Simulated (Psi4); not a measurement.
# CH7GaSi (SMILES [CH3][GaH][SiH3]) at TPSS/6-31G(d) (spherical functions)

What is the energy change on altering one bond length of CH7GaSi at TPSS/6-31G* (spherical functions)? 

The results are computed with Psi4 1.11.

### 1 The structure to begin with

CH7GaSi has 10 atoms, charge 0, and is taken as a singlet. SMILES: `[CH3][GaH][SiH3]`. Geometry: relaxed at PBE0-D4/def2-TZVP.

Bond lengths: C1–Ga2 1.971 Å, Ga2–Si3 2.419 Å, C1–H4 1.090 Å, C1–H5 1.094 Å, C1–H6 1.093 Å, Ga2–H7 1.578 Å, Si3–H8 1.492 Å, Si3–H9 1.489 Å, Si3–H10 1.492 Å. Some angles: C1–Ga2–Si3 120.8°, C1–Ga2–H7 118.1°, Si3–Ga2–H7 121.0°, Ga2–C1–H4 113.1°, Ga2–C1–H5 109.2°, Ga2–C1–H6 110.1°, Ga2–Si3–H8 110.2°, Ga2–Si3–H9 114.2°, Ga2–Si3–H10 110.2°, H4–C1–H5 108.5°.

### 2 The energy at TPSS/6-31G(d) (spherical functions)

The input, ch7gasi.inp:

```
memory 2200 MB

molecule molecule1 {
  0 1
  C     -2.12272936     2.63446719    -1.17011842
  Ga     1.06108122     1.24589643     0.17631145
  Si     1.48664754    -3.22254996     1.04067218
  H     -3.63639998     1.24079417    -1.26687239
  H     -1.78957064     3.37391702    -3.07269468
  H     -2.74803973     4.22637248    -0.01077144
  H      3.32516209     3.12674085     0.65384524
  H      1.00344457    -4.71713435    -1.30164335
  H      4.01566801    -3.97012562     2.02144004
  H     -0.43784954    -4.03475425     2.93531159
  units bohr
  symmetry c1
  no_reorient
  no_com
}

set {
  basis 6-31G*
  reference rks
  puream true
  e_convergence 1e-09
  d_convergence 1e-08
  scf_type pk
  dft_radial_points 99
  dft_spherical_points 590
}

e, wfn = energy("tpss", return_wfn=True)
oeprop(wfn, "WIBERG_LOWDIN_INDICES", "LOWDIN_CHARGES", "MAYER_INDICES", title="TPSS")
print_variables()
```

The run is started by

```bash
$ psi4 -i ch7gasi.inp -o ch7gasi.out -n 1
```

ch7gasi.out:

```text
[...]
  Running in c1 symmetry.
[...]
  Nuclear repulsion =  238.583028647494871
[...]
  Multiplicity = 1
[...]
  Nalpha       = 29
  Nbeta        = 29
[...]
    Number of basis functions: 78
[...]
   @RKS iter   1: -2254.16133917365960   -1.35554e+00   3.96158e-02 ADIIS/DIIS
[...]
   @RKS iter  13: -2256.37881382588239   -1.81899e-12   2.37609e-09 DIIS
[...]
    Orbital Energies [Eh]
    ---------------------
    Doubly Occupied:
       1A   -371.565763     2A    -65.655982     3A    -45.483729
       4A    -40.257509     5A    -40.253286     6A    -40.252705
       7A     -9.979490     8A     -5.342054     9A     -5.096771
      10A     -3.648136    11A     -3.636140    12A     -3.634711
      13A     -3.471071    14A     -3.470864    15A     -3.470579
      16A     -0.733594    17A     -0.728283    18A     -0.727396
      19A     -0.724703    20A     -0.721097    21A     -0.628474
      22A     -0.489061    23A     -0.384280    24A     -0.360599
      25A     -0.359369    26A     -0.314175    27A     -0.313540
      28A     -0.255628    29A     -0.231557
[...]
  @RKS Final Energy: -2256.37881382588239
   => Energetics <=
    Nuclear Repulsion Energy =            238.5830286474948707
    One-Electron Energy =               -3614.9531616497406503
    Two-Electron Energy =                1223.9591056063040924
    DFT Exchange-Correlation Energy =    -103.9677864299408157
    Empirical Dispersion Energy =           0.0000000000000000
    VV10 Nonlocal Energy =                  0.0000000000000000
    Total Energy =                      -2256.3788138258823892
[...]
 Multipole Moments:
 ------------------------------------------------------------------------------------
     Multipole            Electronic (a.u.)      Nuclear  (a.u.)        Total (a.u.)
 ------------------------------------------------------------------------------------
 L = 1.  Multiply by 2.5417464519 to convert [e a0] to [Debye]
 Dipole X            :        -40.9825733           40.7026220           -0.2799513
 Dipole Y            :         -8.3052100            8.5597033            0.2544933
 Dipole Z            :        -13.1144388           12.9729700           -0.1414688
 Magnitude           :                                                    0.4039220
[...]
```

Wall time 68 s (1 thread of AMD EPYC 7R43 (Zen 3), shared host); peak memory 1.5 GiB.

### 3 The distorted shape: energy and forces at TPSS/6-31G(d) (spherical functions)

The input, calc.in:

```
memory 2200 MB

molecule molecule1 {
  0 1
  C     -1.024034     1.141391    -0.803242
  Ga     0.660766     0.406591    -0.090742
  Si     0.885966    -1.958009     0.366658
  H     -1.825034     0.403891    -0.854442
  H     -0.847734     1.532691    -1.810042
  H     -1.454200     2.236500    -0.005700
  H      1.858866     1.401891     0.161958
  H      0.630266    -2.748909    -0.872842
  H      2.224266    -2.353609     0.885658
  H     -0.132434    -2.387809     1.369258
  symmetry c1
}

set basis 6-31G*
set puream true
set e_convergence 1e-09
set d_convergence 1e-08
set scf_type pk
set dft_radial_points 99
set dft_spherical_points 590

e, wfn = gradient("tpss", return_wfn=True)
```

The run is started by

```bash
$ psi4 calc.in calc.out -n 1
```

calc.out:

```text
[...]
  Running in c1 symmetry.
[...]
  Nuclear repulsion =  237.186872883166757
[...]
  Multiplicity = 1
[...]
  Nalpha       = 29
  Nbeta        = 29
[...]
    Number of basis functions: 78
[...]
   @RKS iter   1: -2254.09474090432695   -1.38256e+00   3.96657e-02 DIIS/ADIIS
[...]
   @RKS iter  13: -2256.34419014114110    2.72848e-12   4.45760e-09 DIIS
[...]
  @RKS Final Energy: -2256.34419014114110
   => Energetics <=
    Nuclear Repulsion Energy =            237.1868728831667568
    One-Electron Energy =               -3612.1026856590528951
    Two-Electron Energy =                1222.4472645923513028
    DFT Exchange-Correlation Energy =    -103.8756419576062768
    Empirical Dispersion Energy =           0.0000000000000000
    VV10 Nonlocal Energy =                  0.0000000000000000
    Total Energy =                      -2256.3441901411410981
[...]
 Multipole Moments:
 ------------------------------------------------------------------------------------
     Multipole            Electronic (a.u.)      Nuclear  (a.u.)        Total (a.u.)
 ------------------------------------------------------------------------------------
 L = 1.  Multiply by 2.5417464519 to convert [e a0] to [Debye]
 Dipole X            :          3.6695229           -3.8993100           -0.2297871
 Dipole Y            :          4.6393290           -4.4936721            0.1456569
 Dipole Z            :          0.2562857           -0.4515924           -0.1953067
 Magnitude           :                                                    0.3349071
[...]
  -Total Gradient:
     Atom            X                  Y                   Z
    ------   -----------------  -----------------  -----------------
       1        0.019622741022    -0.056287639170    -0.042202364280
       2       -0.000200458266    -0.001235828257    -0.002967668941
       3       -0.000208645862     0.001121960558    -0.000301804021
       4        0.005812380706    -0.001692949142    -0.003435274377
       5        0.001471182222    -0.006770942571     0.000813946322
       6       -0.024617016946     0.065217161216     0.048219710029
       7       -0.001729445818    -0.001334472559     0.000010299797
       8       -0.000056391054     0.000306018386    -0.000222234776
       9        0.000038043866     0.000333756081     0.000001748859
      10       -0.000128007993     0.000329462917     0.000088933115
[...]
```

Run time: 89 s. Hardware: 1 thread of AMD EPYC 7R43 (Zen 3), shared host; peak memory 1.5 GiB.

### 4 What came out

Level: TPSS/6-31G* (spherical functions).

```
                                                         quantity           value
                                        first shape: total energy  -2256.37881 Eh
                                       first shape: dipole moment          1.03 D
                                         first shape: HOMO energy        -6.30 eV
                                         first shape: LUMO energy        -2.31 eV
                                       first shape: HOMO–LUMO gap         3.99 eV
                                    distorted shape: total energy  -2256.34419 Eh
                                   distorted shape: dipole moment          0.85 D
                                     distorted shape: HOMO energy        -6.33 eV
                                     distorted shape: LUMO energy        -2.36 eV
                                   distorted shape: HOMO–LUMO gap         3.98 eV
                        distorted shape: largest force on an atom      4.359 eV/Å
energy change with the C1–H6 bond stretched from 1.093 to 1.421 Å        0.942 eV
```

In words: With the C1–H6 bond stretched from 1.093 to 1.421 Å the energy rises by 0.94 eV (21.7 kcal/mol). The first shape isn't relaxed at this level, so the change isn't measured from a minimum.
